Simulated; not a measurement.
A first try at energies of removing a hydrogen of C₂HClTe, SMILES ClC1=C[Te]1, using the Python package of the program (0.2.0).

The script, `bde.py`:
```python
"""Cost of removing each kind of hydrogen from C2HClTe, fragments frozen."""

import dft as az


def energy(molecule, charge=0, unpaired=0):
    calc = (
        molecule.calculation()
        .basis(gaussian="def2-SVP")
        .functional("cam_b3lyp")
    )
    if charge:
        calc = calc.charge(charge)
    if unpaired:
        calc = calc.spin("collinear", total=unpaired)
    return calc.run(nproc=4, threads=1).report["free_energy_ev"]

def without(molecule, index):
    rest = az.Crystal.molecule()
    for i, site in enumerate(molecule.cartesian_sites):
        if i != index:
            rest = rest.atom(site.symbol, site.position_ang)
    return rest


def main() -> None:
    mol = (
        az.Crystal.molecule()
        .atom("Cl", [-0.0537, -1.4747, 1.8255])
        .atom("C", [-0.246, -0.4062, 0.3982])
        .atom("C", [0.3961, 0.5222, -0.4885])
        .atom("Te", [-1.4008, 0.2484, -1.0623])
        .atom("H", [1.3543, 1.0366, -0.7144])
    )

    whole = energy(mol, 0)
    hydrogen = energy(az.Crystal.molecule().atom("H", (0, 0, 0)), 0, 1)
    print(f"E(molecule) = {whole:.5f} eV, E(H) = {hydrogen:.5f} eV")
    for index in [4]:
        radical = energy(without(mol, index), 0, 1)
        print(f"H{index}: homolysis {96.485332 * (radical + hydrogen - whole):.1f} kJ/mol")


if __name__ == "__main__":
    main()
```

Running `python bde.py` prints:
```text
Traceback (most recent call last):
  File "bde.py", line 45, in <module>
    main()
    ~~~~^^
  File "bde.py", line 36, in main
    whole = energy(mol, 0)
  File "bde.py", line 16, in energy
    return calc.run(nproc=4, threads=1).report["free_energy_ev"]
           ~~~~~~~~^^^^^^^^^^^^^^^^^^^^
TypeError: Calculation.run() got an unexpected keyword argument 'nproc'
```

Why does it end like this?

The fault: run() has no such keyword. Mended:

```diff
--- before
+++ after
@@ -15,3 +15,3 @@
         calc = calc.spin("collinear", total=unpaired)
-    return calc.run(nproc=4, threads=1).report["free_energy_ev"]
+    return calc.run(threads=1).report["free_energy_ev"]
```

With that change:

```console
$ python bde.py
E(molecule) = -21894.69010 eV, E(H) = -13.54842 eV
H4: homolysis 374.1 kJ/mol
```

Reading the output:
- Total energies depend on the basis set; only differences at equal settings carry meaning.
- The geometry is a force-field or estimated start, not a minimum of this method, and the basis set is short of its limit. All parts are taken at fixed geometry, without zero-point energy.
- def2 sets replace the cores of elements past krypton by effective core potentials.
- The spin-orbit lowering of heavy atoms is left out.
- The whole script took 8.8 s on 1 thread of Arm Neoverse V2 (shared host), peak memory 0.27 GiB.
